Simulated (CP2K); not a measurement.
# InSiH5S2O (SMILES [SiH3][O][In]([SH])[SH]): GFN2-xTB, part 2 of 2

CP2K 2026.2. The steps go on from the part before.

### 3 The distorted shape at the same level

job.inp

```
&GLOBAL
   PROJECT job
   RUN_TYPE ENERGY
   PRINT_LEVEL MEDIUM
&END GLOBAL

&FORCE_EVAL
   METHOD QUICKSTEP
   &DFT
      &QS
         METHOD XTB
         EPS_DEFAULT 1.0E-10
         &XTB
            GFN_TYPE TBLITE
            &TBLITE
               METHOD GFN2
            &END TBLITE
            CHECK_ATOMIC_CHARGES F
         &END XTB
      &END QS
      &POISSON
         PERIODIC NONE
         POISSON_SOLVER ANALYTIC
      &END POISSON
      &SCF
         SCF_GUESS ATOMIC
         EPS_SCF 1.0E-07
         MAX_SCF 150
         ADDED_MOS 4
         &DIAGONALIZATION
            ALGORITHM STANDARD
         &END DIAGONALIZATION
         &MIXING
            METHOD DIRECT_P_MIXING
            ALPHA 0.4
         &END MIXING
         &SMEAR ON
            METHOD FERMI_DIRAC
            ELECTRONIC_TEMPERATURE [K] 300
         &END SMEAR
      &END SCF
      &PRINT
         &MOMENTS
            PERIODIC F
            REFERENCE COM
            MAX_MOMENT 1
         &END MOMENTS
         &MO ON
            ENERGIES T
            OCCUPATION_NUMBERS T
            NDIGITS 6
            &EACH
               QS_SCF 0
            &END EACH
            ADD_LAST NUMERIC
         &END MO
         &HIRSHFELD OFF
         &END HIRSHFELD
      &END PRINT
   &END DFT
   &SUBSYS
      &CELL
         ABC 20.7 21.6 19.2
         PERIODIC NONE
      &END CELL
      &COORD
         Si     0.276782    -1.760558     0.266303
         O      0.343792    -0.307908    -0.426617
         In    -0.367558     1.536842    -0.437697
         S     -2.616218     1.746562     0.442083
         S      1.307622     2.951142    -1.449497
         H      1.225980    -1.749580     1.571020
         H      0.742372    -2.677228    -0.772997
         H     -1.107788    -2.071408     0.671573
         H     -2.663318     0.438692     0.676333
         H      2.081742     1.884472    -1.607967
      &END COORD
      &TOPOLOGY
         &CENTER_COORDINATES
         &END CENTER_COORDINATES
      &END TOPOLOGY
   &END SUBSYS
&END FORCE_EVAL
```

Started as:

```
$ OMP_NUM_THREADS=1 cp2k.psmp -i job.inp > job.out 2>&1
```

Log:

```text
CP2K| version string:                                       CP2K version 2026.2
 CP2K| Input file name                                                   job.inp

 GLOBAL| Basis set file name                                           BASIS_SET
 GLOBAL| Potential file name                                           POTENTIAL
 GLOBAL| Coordinate file name                                      __STD_INPUT__
 GLOBAL| Method name                                                        CP2K
 GLOBAL| Project name                                                        job
 GLOBAL| Run type                                                         ENERGY
 GLOBAL| FFT library                                                       FFTW3
 GLOBAL| Diagonalization library                                       ScaLAPACK
 GLOBAL| Global print level                                               MEDIUM
 GLOBAL| Total number of message passing processes                             1
 GLOBAL| Number of threads for this process                                    1
 GLOBAL| CPU model name                                 Intel(R) Xeon(R) 6975P-C

 CELL| Volume [angstrom^3]:                                          8584.704000
 CELL| Vector a [angstrom]:      20.700     0.000     0.000   |a| =    20.700000
 CELL| Vector b [angstrom]:       0.000    21.600     0.000   |b| =    21.600000
 CELL| Vector c [angstrom]:       0.000     0.000    19.200   |c| =    19.200000
 CELL| Angle (b,c), alpha [degree]:                                    90.000000
 CELL| Angle (a,c), beta  [degree]:                                    90.000000
 CELL| Angle (a,b), gamma [degree]:                                    90.000000
 CELL| Numerically orthorhombic:                                             YES
 CELL| Periodicity                                                          NONE

 GENERATE|  Preliminary Number of Bonds generated:                             0
 GENERATE|  Achieved consistency in connectivity generation.

                  #####   #####        #     #   #     #       #
                 #     # #     #      #    ##### #     #   # #####  ####
                 #     # #           #       #   ###   #       #   #    #
                 #     #  #####     #        #   #  #  #   #   #   ######
                 #   # #       #   #         #   #   # #   #   #   #
                 #    #  #     #  #          #   #  #  # # #   #    #   #
                  #### #  #####  #           #   ###   ##  #   #     ###

                                   GFN2-xTB
                                 Version 0.0

 xTB| Parameter file                                             xTB1_parameters
 xTB| Basis expansion STO-NG                                                   6
 xTB| Basis expansion STO-NG for Hydrogen                                      4
 xTB| Repulsive pair potential accuracy                               0.1000E-09
 xTB| Repulsive enhancement factor                                      0.000000
 xTB| Halogen interaction potential                                            T
 xTB| Halogen interaction potential cutoff radius                         20.000
 xTB| Nonbonded interactions                                                   F
 xTB| vdW potential type:                                              DFTD3(BJ)
 xTB| D3 Dispersion: Parameter                                         dftd3.dat
 xTB| Huckel constants ks kp kd                        1.850     2.250     2.000
 xTB| Huckel constants ksp k2sh                                  2.080     2.850
 xTB| Mataga-Nishimoto exponent                                            2.000
 xTB| Repulsion potential exponent                                         1.500
 xTB| Coordination number scaling kcn(s) kcn(p) kc     0.006    -0.003    -0.005
 xTB| Electronegativity scaling                                           -0.007
 xTB| Halogen potential scaling kxr kx2                          1.300     0.440
 xTB| SCC mixer:                                                       AUTO
 xTB| tblite accuracy:                                                 1.000E+00
 xTB| tblite SCC mixer damping:                                            0.400
 xTB| tblite SCC mixer iterations:                                           250
 xTB| tblite SCC mixer memory:                                               250
 xTB| tblite SCC mixer solver:                                         GVD
 xTB| tblite SCC mixer omega0:                                         1.000E-02
 xTB| tblite SCC mixer min weight:                                     1.000E+00
 xTB| tblite SCC mixer max weight:                                     1.000E+05
 xTB| tblite SCC mixer weight factor:                                  1.000E-02

 ATOMIC KIND INFORMATION

  1. Atomic kind: Si                                    Number of atoms:       1

     Orbital Basis Set                                                 Si_STO-4G

       Number of orbital shell sets:                                           3
       Number of orbital shells:                                               3
       Number of primitive Cartesian functions:                               11
       Number of Cartesian basis functions:                                   10
       Number of spherical basis functions:                                    9
       Norm type:                                                              3

     AE Potential information for                                        Silicon
       Gaussian exponent of the core charge distribution:               1.623245
       Electronic configuration (s p d ...):                       2   2   0   0

[... 117 lines left out ...]
 POISSON| Solver                                                        ANALYTIC
 POISSON| Periodicity                                                       NONE

 Extrapolation method: initial_guess

 Number of electrons:                                                         30
 Number of occupied orbitals:                                                 15
 Number of molecular orbitals:                                                45

 Number of orbital functions:                                                 45
 Number of independent orbital functions:                                     45

 SCF WAVEFUNCTION OPTIMIZATION

  Step     Update method      Time    Convergence         Total energy    Change
  ------------------------------------------------------------------------------
     1 TBLite/Diag 0.40E+00    0.0     1.35182465       -14.0126798090 -1.40E+01
     2 TBLite/Diag 0.40E+00    0.0     1.23843030       -14.6757422170 -6.63E-01
     3 TBLite/Diag 0.40E+00    0.0     1.08505854       -16.1324713366 -1.46E+00
     4 TBLite/Diag 0.40E+00    0.0     0.09460243       -16.1660841391 -3.36E-02
     5 TBLite/Diag 0.40E+00    0.0     0.03100331       -16.1726581253 -6.57E-03
     6 TBLite/Diag 0.40E+00    0.0     0.01128959       -16.1735184281 -8.60E-04
     7 TBLite/Diag 0.40E+00    0.0     0.02438404       -16.1765035224 -2.99E-03
     8 TBLite/Diag 0.40E+00    0.0     0.03931224       -16.1779976922 -1.49E-03
     9 TBLite/Diag 0.40E+00    0.0     0.01303922       -16.1780274462 -2.98E-05
    10 TBLite/Diag 0.40E+00    0.0     0.00763318       -16.1780848505 -5.74E-05
    11 TBLite/Diag 0.40E+00    0.0     0.00318193       -16.1780789163  5.93E-06
    12 TBLite/Diag 0.40E+00    0.0     0.00169495       -16.1780878916 -8.98E-06
    13 TBLite/Diag 0.40E+00    0.0     0.00136902       -16.1780898560 -1.96E-06
    14 TBLite/Diag 0.40E+00    0.0     0.00028639       -16.1780899444 -8.85E-08
    15 TBLite/Diag 0.40E+00    0.0     0.00004107       -16.1780899511 -6.62E-09
    16 TBLite/Diag 0.40E+00    0.0     0.00002542       -16.1780899516 -5.29E-10
    17 TBLite/Diag 0.40E+00    0.0     0.00000752       -16.1780899516 -1.56E-11
    18 TBLite/Diag 0.40E+00    0.0     0.00000216       -16.1780899516 -5.24E-12
    19 TBLite/Diag 0.40E+00    0.0     0.00000051       -16.1780899516 -5.22E-13
    20 TBLite/Diag 0.40E+00    0.0     0.00000075       -16.1780899516 -3.69E-13
    21 TBLite/Diag 0.40E+00    0.0     0.00000022       -16.1780899516 -7.46E-14
    22 TBLite/Diag 0.40E+00    0.0     0.00000003       -16.1780899516  3.55E-15

  *** SCF run converged in    22 steps ***

  Core Hamiltonian energy:                                    -16.30351672412348
  Repulsive potential energy:                                   0.06477809907941
  Electrostatic energy:                                         0.06863297427179
  Self-consistent dispersion energy:                           -0.00800649329639
  Non-self consistent dispersion energy:                        0.00002219246514
  Correction for halogen bonding:                               0.00000000000000
  Electronic entropic energy:                                  -0.00000000000000
  Fermi energy:                                                -0.36282493283828

  Total energy:                                               -16.17808995160353
  Total energy (extrapolated to T->0):                        -16.17808995160353

 MULLIKEN POPULATION ANALYSIS

  # Atom   Element   Kind        Atomic population                    Net charge
       1     Si         1                 3.480675                      0.519325
       2     O          2                 6.504854                     -0.504854
       3     In         3                 2.684204                      0.315796
[... 6 lines of this table left out ...]
      10     H          5                 0.793465                      0.206535
 # Total charge                          30.000000                      0.000000

 TB_DIPOLE| Dipole type                                             non-periodic
 TB_DIPOLE| Ref. Point [Bohr]      19.52314993      22.37499262      17.50214203
 TB_DIPOLE| Moment [a.u.]          -0.13144529      -0.11421747       0.00375885
 TB_DIPOLE| Moment [Debye]         -0.33410057      -0.29031183       0.00955405
 TB_DIPOLE| Derivative [a.u.]       0.00000000       0.00000000       0.00000000

 MO| EIGENVALUES AND OCCUPATION NUMBERS
 MO|
 MO|  Index      Eigenvalue [a.u.]        Eigenvalue [eV]             Occupation
 MO|      1              -0.737727             -20.074575               2.000000
 MO|      2              -0.734541             -19.987882               2.000000
 MO|      3              -0.732800             -19.940505               2.000000
[... 41 lines of this table left out ...]
 MO|     45               1.335979              36.353827               0.000000
 MO| Sum:                                                              30.000000
 MO| E(Fermi):           -0.362825 a.u.         -9.872969 eV
 MO| Band gap:            0.073566 a.u.          2.001839 eV

 ENERGY| Total FORCE_EVAL ( QS ) energy [hartree]            -16.178089951603532

 MEMORY| Estimated peak process memory [MiB]                                 189

 -------------------------------------------------------------------------------
 ----                             MULTIGRID INFO                            ----
 -------------------------------------------------------------------------------
 total grid count     :          1980              cutoff [a.u.]            1.00

 -------------------------------------------------------------------------------
 -                                                                             -
 -                                T I M I N G                                  -
 -                                                                             -
 -------------------------------------------------------------------------------
 SUBROUTINE                       CALLS  ASD         SELF TIME        TOTAL TIME
                                MAXIMUM       AVERAGE  MAXIMUM  AVERAGE  MAXIMUM
 CP2K                                 1  1.0    0.003    0.003    0.048    0.048
 qs_energies                          1  2.0    0.000    0.000    0.040    0.040
 scf_env_do_scf                       1  3.0    0.000    0.000    0.036    0.036
 scf_env_do_scf_inner_loop           22  4.0    0.003    0.003    0.036    0.036
 qs_scf_new_mos                      22  5.0    0.000    0.000    0.026    0.026
 calculate_dm_sparse                 23  6.0    0.000    0.000    0.012    0.012
 cp_dbcsr_plus_fm_fm_t               23  7.0    0.000    0.000    0.012    0.012
 dbcsr_multiply_generic              23  8.0    0.001    0.001    0.009    0.009
 eigensolver                         23  6.0    0.000    0.000    0.007    0.007
 copy_dbcsr_to_fm                    45  6.4    0.000    0.000    0.006    0.006
 cp_fm_syevd                         23  7.0    0.000    0.000    0.005    0.005
 dbcsr_complete_redistribute         91  8.2    0.003    0.003    0.005    0.005
 qs_ks_update_qs_env                 22  5.0    0.000    0.000    0.005    0.005
 rebuild_ks_matrix                   22  6.0    0.000    0.000    0.005    0.005
 build_tblite_ks_matrix              22  7.0    0.004    0.004    0.005    0.005
 -------------------------------------------------------------------------------

 -------------------------------------------------------------------------------
```

Wall time 0.91 s (1 thread of Intel Xeon 6975P-C (Granite Rapids), shared host); peak memory 0.18 GiB.

### 4 What came out

What follows sums up all 2 parts.

At GFN2-xTB:

| quantity | value |
| --- | --- |
| first shape: total energy | -16.18292 Eh |
| first shape: dipole moment (from atomic charges alone) | 0.42 D |
| first shape: HOMO energy | -11.09 eV |
| first shape: LUMO energy | -8.96 eV |
| first shape: HOMO–LUMO gap | 2.13 eV |
| distorted shape: total energy | -16.17809 Eh |
| distorted shape: dipole moment (from atomic charges alone) | 0.44 D |
| distorted shape: HOMO energy | -10.98 eV |
| distorted shape: LUMO energy | -8.98 eV |
| distorted shape: HOMO–LUMO gap | 2.00 eV |
| energy change with the Si1–H6 bond stretched from 1.467 to 1.614 Å | 0.131 eV |

With the Si1–H6 bond stretched from 1.467 to 1.614 Å the energy rises by 0.13 eV (3.0 kcal/mol). The dipole (first shape) comes from point charges on the atoms alone, without atomic dipoles, so it is partial. The dipole (distorted shape) comes from point charges on the atoms alone, without atomic dipoles, so it is partial.
